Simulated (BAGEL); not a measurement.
**C2H3In (SMILES C#[C][InH2]): a chain of runs**

Aim: the energy (HF/x2c-SVPall), then a single-point energy (NEVPT2(2,2)/x2c-SVPall) of C2H3In. 

The calculation is run with BAGEL 1.2.2.

2 further runs of the same task are left out: 2 set aside as unsound or not needed.

**1. The molecule**

The species is C2H3In (6 atoms), meant as a singlet with charge 0. SMILES: `C#[C][InH2]`. The C1–H4 distance was set to 1.440 Å, away from the relaxed value.

Bond lengths: C1–C2 1.210 Å, C2–In3 2.097 Å, In3–H5 1.713 Å, In3–H6 1.713 Å. Angles: C1–C2–In3 180.0°, C2–In3–H5 117.0°, C2–In3–H6 117.0°, H5–In3–H6 126.0°. A long bond or contact: C1–H4 1.440 Å.

**2. The energy at HF/x2c-SVPall (DKH2, density fitting with AutoAux) (run 1)**

The input, job.json:

```json
{ "bagel" : [

{
  "title" : "molecule",
  "basis" : "x2c-svpall.json",
  "df_basis" : "x2c-svpall-autoaux.json",
  "angstrom" : true,
  "dkh" : true,
  "geometry" : [
    { "atom" : "C", "xyz" : [   -0.150756,   -1.556395,    0.012230 ] },
    { "atom" : "C", "xyz" : [   -0.034556,   -0.351795,    0.003030 ] },
    { "atom" : "In", "xyz" : [    0.167744,    1.735505,   -0.013470 ] },
    { "atom" : "H", "xyz" : [   -0.289000,   -2.989600,    0.023300 ] },
    { "atom" : "H", "xyz" : [    0.709344,    2.453105,   -1.471670 ] },
    { "atom" : "H", "xyz" : [   -0.223556,    2.567105,    1.432130 ] }
  ]
},
{
  "title" : "hf",
  "charge" : 0
},
{
  "title" : "print",
  "file" : "orbitals.molden",
  "orbitals" : true
}

]}
```

The basis set x2c-SVPall is read from a file made from the Basis Set Exchange's data (not shown).

Run with:

```bash
BAGEL_NUM_THREADS=1 BAGEL job.json > job.out
```

Standard output:

```text
* using 1 threads per process

  ===============================================================
  ===============================================================

  *** Geometry ***

  { "atom" : "C", "xyz" : [     -0.284888,     -2.941160,      0.023111 ] },
  { "atom" : "C", "xyz" : [     -0.065301,     -0.664796,      0.005726 ] },
  { "atom" : "In", "xyz" : [      0.316990,      3.279629,     -0.025455 ] },
  { "atom" : "H", "xyz" : [     -0.546131,     -5.649525,      0.044031 ] },
  { "atom" : "H", "xyz" : [      1.340466,      4.635697,     -2.781053 ] },
  { "atom" : "H", "xyz" : [     -0.422460,      4.851125,      2.706333 ] },

  Number of auxiliary basis functions:      657

  Since a DF basis is specified, we compute 2- and 3-index integrals:
    o Being stored without compression. Storage requirement is 0.033 GB

  Number of basis functions:       79
  Number of electrons      :       64

    * METHOD: MOLECULE                             0.37

  *** RHF ***

  === Nuclear Repulsion ===
   179.8696776804

      * DIIS with orbital gradients will be used.

  === RHF iteration (x2c-svpall.json) ===
      0      -5953.35592554          0.01332781           0.15
      1      -5953.44144613          0.00665911           0.15
      2      -5953.46147322          0.00129374           0.14
      3      -5953.46258286          0.00073941           0.14
      4      -5953.46282520          0.00007414           0.14
      5      -5953.46283299          0.00002308           0.14
      6      -5953.46283379          0.00001128           0.14
      7      -5953.46283407          0.00000496           0.14
      8      -5953.46283412          0.00000211           0.14
      9      -5953.46283413          0.00000067           0.14
     10      -5953.46283413          0.00000026           0.14
     11      -5953.46283413          0.00000007           0.14
     12      -5953.46283413          0.00000002           0.14
     13      -5953.46283413          0.00000001           0.14
    * SCF iteration converged.

    * Permanent dipole moment:
           (    0.006421,     0.068539,    -0.000679) a.u.

    * METHOD: HF                                   2.46

    * METHOD: PRINT                                0.01

  ===============================================================
```

Run time: 3.3 s. Hardware: 1 thread of Arm Neoverse V2, shared host; peak memory 0.15 GiB.

**3. A single-point energy at NEVPT2(2,2)/x2c-SVPall (DKH2, density fitting with AutoAux) (run 2)**

The input, input.json:

```json
{ "bagel": [

{
  "title": "molecule",
  "basis": "x2c-svpall.json",
  "df_basis": "x2c-svpall-autoaux.json",
  "angstrom": "true",
  "dkh": "true",
  "geometry": [
    { "atom": "C", "xyz": [   -0.150756,   -1.556395,    0.012230 ] },
    { "atom": "C", "xyz": [   -0.034556,   -0.351795,    0.003030 ] },
    { "atom": "In", "xyz": [    0.167744,    1.735505,   -0.013470 ] },
    { "atom": "H", "xyz": [   -0.289000,   -2.989600,    0.023300 ] },
    { "atom": "H", "xyz": [    0.709344,    2.453105,   -1.471670 ] },
    { "atom": "H", "xyz": [   -0.223556,    2.567105,    1.432130 ] }
  ]
},
{
  "title": "hf"
},
{
  "title": "nevpt2",
  "nstate": 1,
  "nact": 2,
  "nclosed": 31,
  "active": [27, 34],
  "maxiter": 200,
  "natocc": "true",
  "ncore": 20
},
{
  "title": "print",
  "file": "orbitals.molden",
  "orbitals": "true"
}

]}
```

The basis set x2c-SVPall is read from a file made from the Basis Set Exchange's data (not shown).

Run with:

```bash
BAGEL_NUM_THREADS=1 BAGEL input.json > input.out
```

Standard output:

```text
* using 1 threads per process

  ===============================================================
  ===============================================================

  *** Geometry ***

  { "atom" : "C", "xyz" : [     -0.284888,     -2.941160,      0.023111 ] },
  { "atom" : "C", "xyz" : [     -0.065301,     -0.664796,      0.005726 ] },
  { "atom" : "In", "xyz" : [      0.316990,      3.279629,     -0.025455 ] },
  { "atom" : "H", "xyz" : [     -0.546131,     -5.649525,      0.044031 ] },
  { "atom" : "H", "xyz" : [      1.340466,      4.635697,     -2.781053 ] },
  { "atom" : "H", "xyz" : [     -0.422460,      4.851125,      2.706333 ] },

  Number of auxiliary basis functions:      657

  Since a DF basis is specified, we compute 2- and 3-index integrals:
    o Being stored without compression. Storage requirement is 0.033 GB

  Number of basis functions:       79
  Number of electrons      :       64

    * METHOD: MOLECULE                             0.37

  *** RHF ***

  === Nuclear Repulsion ===
   179.8696776804

      * DIIS with orbital gradients will be used.

  === RHF iteration (x2c-svpall.json) ===
      0      -5953.35592554          0.01332781           0.15
      1      -5953.44144613          0.00665911           0.15
      2      -5953.46147322          0.00129374           0.14
      3      -5953.46258286          0.00073941           0.14
      4      -5953.46282520          0.00007414           0.14
      5      -5953.46283299          0.00002308           0.14
      6      -5953.46283379          0.00001128           0.14
      7      -5953.46283407          0.00000496           0.14
      8      -5953.46283412          0.00000211           0.14
      9      -5953.46283413          0.00000067           0.14
     10      -5953.46283413          0.00000026           0.14
     11      -5953.46283413          0.00000007           0.14
     12      -5953.46283413          0.00000002           0.14
     13      -5953.46283413          0.00000001           0.14
    * SCF iteration converged.

    * Permanent dipole moment:
           (    0.006421,     0.068539,    -0.000679) a.u.

    * METHOD: HF                                   2.43

    * freezing 20 orbitals
  ---------------------------
      CASSCF calculation
  ---------------------------

    ==== Active orbitals : =====
         Orbital 27
         Orbital 34
    ============================

    * nstate   :      1
    * nclosed  :     31
    * nact     :      2
    * nvirt    :     46
  === CASSCF iteration (x2c-svpall.json) ===

    * Using the second-order algorithm

      0  0     -5953.46360136     1.39e-04      0.04

      1  0     -5953.47723478     1.31e-03      0.56

      2  0     -5953.48778731     5.54e-04      0.60

      3  0     -5953.48935652     1.42e-04      0.61

      4  0     -5953.48937604     2.75e-05      0.66

      5  0     -5953.48937636     5.95e-06      0.68

      6  0     -5953.48937637     1.39e-06      0.67

      7  0     -5953.48937637     3.27e-07      0.64

      8  0     -5953.48937637     7.67e-08      0.63

      9  0     -5953.48937637     1.79e-08      0.56

     10  0     -5953.48937637     4.19e-09      0.55

    * Second-order optimization converged. *

     guess   0:   closed 1.                   open ..

  === FCI iteration ===

      0  0     -5953.46213829     8.58e-02      0.00
      1  0     -5953.48925087     4.68e-03      0.00
      2  0 *   -5953.48937637     9.47e-16      0.00

     * ci vector, state   0, <S^2> = 0.0000
       2.     0.9876115685
       .2    -0.1569184175

  === DF-NEVPT2 calculation ===

    * 3-index integral transformation done
    * assembly done

      NEVPT2 correlation energy:   -0.3422691108      0.10

          (+0)     -0.2704364851
          (+0)'    -0.0379870454
          (+1)     -0.0055578535
          (+1)'    -0.0000026518
          (+2)     -0.0001519679
          (-1)     -0.0211083715
          (-1)'    -0.0000114585
          (-2)     -0.0070132771

      NEVPT2 total energy:       -5953.8316454817

    * METHOD: NEVPT2                               6.94

    * METHOD: PRINT                                0.01

  ===============================================================
```

Wall time 10 s (1 thread of Arm Neoverse V2, shared host); peak memory 0.16 GiB.

**4. Outcome**

```
                                   quantity           value
         run 1, HF/x2c-SVPall: total energy  -5953.46283 Eh
        run 1, HF/x2c-SVPall: dipole moment          0.17 D
          run 1, HF/x2c-SVPall: HOMO energy       -10.37 eV
          run 1, HF/x2c-SVPall: LUMO energy         0.80 eV
        run 1, HF/x2c-SVPall: HOMO–LUMO gap        11.17 eV
run 2, NEVPT2(2,2)/x2c-SVPall: total energy  -5953.83165 Eh
```
